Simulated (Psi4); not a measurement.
# CH2BCl2F (SMILES FB(Cl)CCl) at HF/3-21G

What is the energy change on altering one bond length of CH2BCl2F at HF/3-21G? 

The calculation is run with Psi4 1.11.

## 1. Starting point

The species is CH2BCl2F (7 atoms), meant as a singlet with charge 0. As SMILES, `FB(Cl)CCl`. Geometry: relaxed at PBE0-D4/def2-TZVP. This is one conformer, not always the lowest.

Bond lengths: F1–B2 1.315 Å, B2–Cl3 1.747 Å, B2–C4 1.569 Å, C4–Cl5 1.795 Å, C4–H6 1.089 Å, C4–H7 1.087 Å. Angles: F1–B2–Cl3 118.1°, F1–B2–C4 120.1°, Cl3–B2–C4 121.8°, B2–C4–Cl5 103.6°, B2–C4–H6 113.2°, B2–C4–H7 114.4°, Cl5–C4–H6 107.3°, Cl5–C4–H7 107.4°, H6–C4–H7 110.3°.

## 2. Energy and gradient at HF/3-21G

File ch2bcl2f.inp:

```
memory 2.2 GB

molecule {
  0 1
  F      1.449400    -0.768200     1.018700
  B      0.354900    -0.746900     0.290100
  Cl    -0.248500    -2.263700    -0.333500
  C     -0.356700     0.616100    -0.021200
  Cl     0.484700     1.203800    -1.493400
  H     -0.209600     1.364300     0.756900
  H     -1.413000     0.526600    -0.263300
  symmetry c1
}

set globals {
  puream true
  e_convergence 1e-09
  d_convergence 1e-08
  scf_type pk
}

E = gradient('hf/3-21G')
print_variables()
```

Launch:

```console
$ psi4 -i ch2bcl2f.inp -o ch2bcl2f.out -n 1
```

ch2bcl2f.out (excerpt; [...] marks lines left out):

```text
[...]
  Running in c1 symmetry.
[...]
  Nuclear repulsion =  251.699498113820709
[...]
  Multiplicity = 1
[...]
  Nalpha       = 28
  Nbeta        = 28
[...]
    Number of basis functions: 57
[...]
   @RHF iter   1: -1076.91846834081230   -4.97863e-01   5.27306e-03 DIIS/ADIIS
[...]
   @RHF iter  12: -1076.96914250312489   -6.82121e-13   4.53279e-09 DIIS
[...]
    Orbital Energies [Eh]
    ---------------------
    Doubly Occupied:
       1A   -104.122470     2A   -104.121504     3A    -26.229581
       4A    -11.254709     5A    -10.520377     6A    -10.516533
       7A     -7.983472     8A     -7.980229     9A     -7.979769
      10A     -7.979355    11A     -7.975786    12A     -7.975511
      13A     -7.727739    14A     -1.657103    15A     -1.175251
      16A     -1.145295    17A     -0.949538    18A     -0.801793
      19A     -0.732903    20A     -0.709413    21A     -0.679171
      22A     -0.635712    23A     -0.575215    24A     -0.543213
      25A     -0.501421    26A     -0.490235    27A     -0.461941
      28A     -0.451406
[...]
  @RHF Final Energy: -1076.96914250312489
   => Energetics <=
    Nuclear Repulsion Energy =            251.6994981138207095
    One-Electron Energy =               -1989.5839915868866683
    Two-Electron Energy =                 660.9153509699410733
    Total Energy =                      -1076.9691425031248855
[...]
 Multipole Moments:
 ------------------------------------------------------------------------------------
     Multipole            Electronic (a.u.)      Nuclear  (a.u.)        Total (a.u.)
 ------------------------------------------------------------------------------------
 L = 1.  Multiply by 2.5417464519 to convert [e a0] to [Debye]
 Dipole X            :          2.2909004           -2.8937503           -0.6028499
 Dipole Y            :         -2.9051476            3.3574661            0.4523185
 Dipole Z            :          0.4279313            0.2293251            0.6572564
 Magnitude           :                                                    1.0000030
[...]
  -Total Gradient:
     Atom            X                  Y                   Z
    ------   -----------------  -----------------  -----------------
       1       -0.023563703193     0.000636270003    -0.016015606316
       2        0.016626297988    -0.016556222266     0.004585958562
       3        0.007551913162     0.016909234063     0.007214858476
       4        0.024925477611     0.012378626635    -0.036685788265
       5       -0.019495777573    -0.017913340032     0.037618999159
       6        0.001478181686     0.005989228630     0.005552527638
       7       -0.007522389684    -0.001443797039    -0.002270949252
[...]
```

It took 2.2 s on 1 thread of Intel Xeon 6975P-C (Granite Rapids), shared host; peak memory 0.2 GiB.

## 3. The distorted shape

File calc.dat:

```
memory 2.2 GB

molecule {
  0 1
  F      1.766298    -0.741349     1.091332
  B      0.671798    -0.720049     0.362732
  Cl     0.068398    -2.236849    -0.260868
  C     -0.039802     0.642951     0.051432
  Cl     0.801598     1.230651    -1.420768
  H      0.107298     1.391151     0.829532
  H     -1.413000     0.526600    -0.263300
  symmetry c1
}

set puream true
set e_convergence 1e-09
set d_convergence 1e-08
set scf_type pk

e_tot = gradient('scf/3-21G')
```

Launch:

```console
$ psi4 calc.dat calc.out -n 1
```

calc.out (excerpt; [...] marks lines left out):

```text
[...]
  Running in c1 symmetry.
[...]
  Nuclear repulsion =  250.303040810500875
[...]
  Multiplicity = 1
[...]
  Nalpha       = 28
  Nbeta        = 28
[...]
    Number of basis functions: 57
[...]
   @RHF iter   1: -1076.87390662054077   -6.37192e-01   5.19752e-03 DIIS/ADIIS
[...]
   @RHF iter  12: -1076.92498894468326   -3.63798e-12   4.65144e-09 DIIS
[...]
  @RHF Final Energy: -1076.92498894468326
   => Energetics <=
    Nuclear Repulsion Energy =            250.3030408105008746
    One-Electron Energy =               -1986.8165676252494904
    Two-Electron Energy =                 659.5885378700654655
    Total Energy =                      -1076.9249889446832640
[...]
 Multipole Moments:
 ------------------------------------------------------------------------------------
     Multipole            Electronic (a.u.)      Nuclear  (a.u.)        Total (a.u.)
 ------------------------------------------------------------------------------------
 L = 1.  Multiply by 2.5417464519 to convert [e a0] to [Debye]
 Dipole X            :          2.6328586           -3.1960254           -0.5631668
 Dipole Y            :         -2.8679811            3.3318541            0.4638730
 Dipole Z            :          0.4794805            0.1600446            0.6395251
 Magnitude           :                                                    0.9702203
[...]
  -Total Gradient:
     Atom            X                  Y                   Z
    ------   -----------------  -----------------  -----------------
       1       -0.023241330173    -0.000489388107    -0.016192850384
       2        0.022847841723    -0.013665914959     0.006974926813
       3        0.006587132755     0.016887151703     0.006975048162
       4        0.103363529844     0.017352463022    -0.015403112647
       5       -0.017034454365    -0.017259015474     0.036032028345
       6        0.007161004874     0.005545069597     0.007152086067
       7       -0.099683724661    -0.008370365759    -0.025538126374
[...]
```

Run time: 2.6 s. Hardware: 1 thread of Intel Xeon 6975P-C (Granite Rapids), shared host; peak memory 0.2 GiB.

## 4. Outcome

Level: HF/3-21G.

| quantity | value |
| --- | --- |
| first shape: total energy | -1076.96914 Eh |
| first shape: dipole moment | 2.54 D |
| first shape: HOMO energy | -12.28 eV |
| first shape: LUMO energy | 2.40 eV |
| first shape: HOMO–LUMO gap | 14.69 eV |
| first shape: largest force on an atom | 2.368 eV/Å |
| distorted shape: total energy | -1076.92499 Eh |
| distorted shape: dipole moment | 2.47 D |
| distorted shape: HOMO energy | -12.16 eV |
| distorted shape: LUMO energy | 2.39 eV |
| distorted shape: HOMO–LUMO gap | 14.55 eV |
| distorted shape: largest force on an atom | 5.447 eV/Å |
| energy change with the C4–H7 bond stretched from 1.087 to 1.414 Å | 1.201 eV |

What this shows: With the C4–H7 bond stretched from 1.087 to 1.414 Å the energy rises by 1.20 eV (116 kJ/mol). The first shape isn't relaxed at this level, so the change isn't measured from a minimum. The largest force (first shape) is 2.37 eV/Å: the shape isn't a stationary point for this species at this level.
